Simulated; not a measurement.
Below is the output of a Python script on the program's Python interface that makes a geometry optimisation of C₂H₇NSSi₂, SMILES C[SiH](C#N)S[SiH3]. Write a script that gives it. Use: PBE, def2-SVP basis, multiplicity 1, D3BJ dispersion.

```yaml
atoms:
  - { symbol: C, position_ang: [-1.1432, -1.2846, -0.0026] }
  - { symbol: Si, position_ang: [-0.7428, 0.5317, -0.1750] }
  - { symbol: C, position_ang: [-2.2506, 1.4985, 0.1218] }
  - { symbol: N, position_ang: [-3.2115, 2.1145, 0.3112] }
  - { symbol: S, position_ang: [0.7450, 1.0992, 1.2700] }
  - { symbol: Si, position_ang: [2.3523, 0.1956, 0.1661] }
  - { symbol: H, position_ang: [-0.2441, -1.8903, -0.2346] }
  - { symbol: H, position_ang: [-1.4718, -1.4935, 1.0361] }
  - { symbol: H, position_ang: [-1.9565, -1.5511, -0.7082] }
  - { symbol: H, position_ang: [-0.2652, 0.8076, -1.5384] }
  - { symbol: H, position_ang: [2.4012, 0.7540, -1.1936] }
  - { symbol: H, position_ang: [2.1629, -1.2606, 0.1004] }
  - { symbol: H, position_ang: [3.6242, 0.4790, 0.8468] }
```

`python c2h7nssi2.py` gives:
```text
reference energy    -30241.182739 eV
total energy        -30241.561110 eV
occupied (up, down): [35, 35]  virtual: [96, 96]  frozen: 0
bond        before    after (A)
C0-Si1       1.8679   1.8744
C0-H6        1.1086   1.1085
C0-H7        1.1093   1.1077
C0-H8        1.1092   1.1091
Si1-C2       1.8156   1.8656
Si1-S4       2.1503   2.1615
Si1-H9       1.4707   1.5023
C2-N3        1.1570   1.1738
S4-Si5       2.1491   2.1703
Si5-H10      1.4707   1.5027
Si5-H11      1.4699   1.5056
Si5-H12      1.4702   1.4990
dipole moment 4.23 D
Mulliken: [('C', -0.256), ('Si', 0.41), ('C', -0.214), ('N', -0.022), ('S', -0.337), ('Si', 0.283), ('H', 0.077), ('H', 0.089), ('H', 0.083), ('H', -0.023), ('H', -0.025), ('H', -0.044), ('H', -0.022)]
```

One script that gives this output:

`c2h7nssi2.py`:
```python
"""Relax the C2H7NSSi2 molecule."""

import dft as az
import numpy as np

BASIS = "def2-SVP"
FUNCTIONAL = "pbe"
VDW = "d3bj"

geometry_ang = [
    ("C", [-1.1432, -1.2846, -0.0026]),
    ("Si", [-0.7428, 0.5317, -0.175]),
    ("C", [-2.2506, 1.4985, 0.1218]),
    ("N", [-3.2115, 2.1145, 0.3112]),
    ("S", [0.745, 1.0992, 1.27]),
    ("Si", [2.3523, 0.1956, 0.1661]),
    ("H", [-0.2441, -1.8903, -0.2346]),
    ("H", [-1.4718, -1.4935, 1.0361]),
    ("H", [-1.9565, -1.5511, -0.7082]),
    ("H", [-0.2652, 0.8076, -1.5384]),
    ("H", [2.4012, 0.754, -1.1936]),
    ("H", [2.1629, -1.2606, 0.1004]),
    ("H", [3.6242, 0.479, 0.8468]),
]
c2h7nssi2 = az.Crystal.molecule()
for symbol, xyz in geometry_ang:
    c2h7nssi2 = c2h7nssi2.atom(symbol, xyz)

calculation = (
    c2h7nssi2.calculation()
    .basis(gaussian=BASIS)
    .functional(FUNCTIONAL, dispersion=VDW)  # level of theory
    .scf(lower_state_search="light")
)
symbols = [site.symbol for site in c2h7nssi2.cartesian_sites]
start = np.array([site.position_ang for site in c2h7nssi2.cartesian_sites], dtype=float)
r = calculation.relax(force_tolerance=0.01).run(threads=1, backend="cpu").report
end = np.array(r["positions_ang"])

print("reference energy %16.6f eV" % r["reference_energy_ev"])
print("total energy     %16.6f eV" % r["free_energy_ev"])
print("occupied (up, down):", r["n_occupied"], " virtual:", r["n_virtual"], " frozen:", r["n_frozen"])

print("bond        before    after (A)")
for i, j in [(0, 1), (0, 6), (0, 7), (0, 8), (1, 2), (1, 4), (1, 9), (2, 3), (4, 5), (5, 10), (5, 11), (5, 12)]:
    d0, d1 = (np.linalg.norm(xyz[i] - xyz[j]) for xyz in (start, end))
    print(f"{symbols[i]}{i}-{symbols[j]}{j}".ljust(10), f"{d0:8.4f} {d1:8.4f}")

charges = r["charge_distribution"]
print("dipole moment", round(4.803205 * float(np.linalg.norm(charges["dipole_moment_e_ang"])), 3), "D")
print("Mulliken:", [(s, round(q, 3)) for s, q in zip(symbols, charges["mulliken_charges_e"])])
```

Reading the output:
- These settings explore the input space; basis and method may be short of convergence.
- The end point is the stationary point reached from this start; no frequency run checks that it is a minimum, and the basis set is modest.
- Total less reference energy is the dispersion correction.
- It ran for 2.6 min on 1 thread of AMD EPYC 7R43 64-Core Processor (Zen 3), with other jobs on the host, peak memory 0.25 GiB.

(Lines on the test bed's own set-up are left out of the output.)
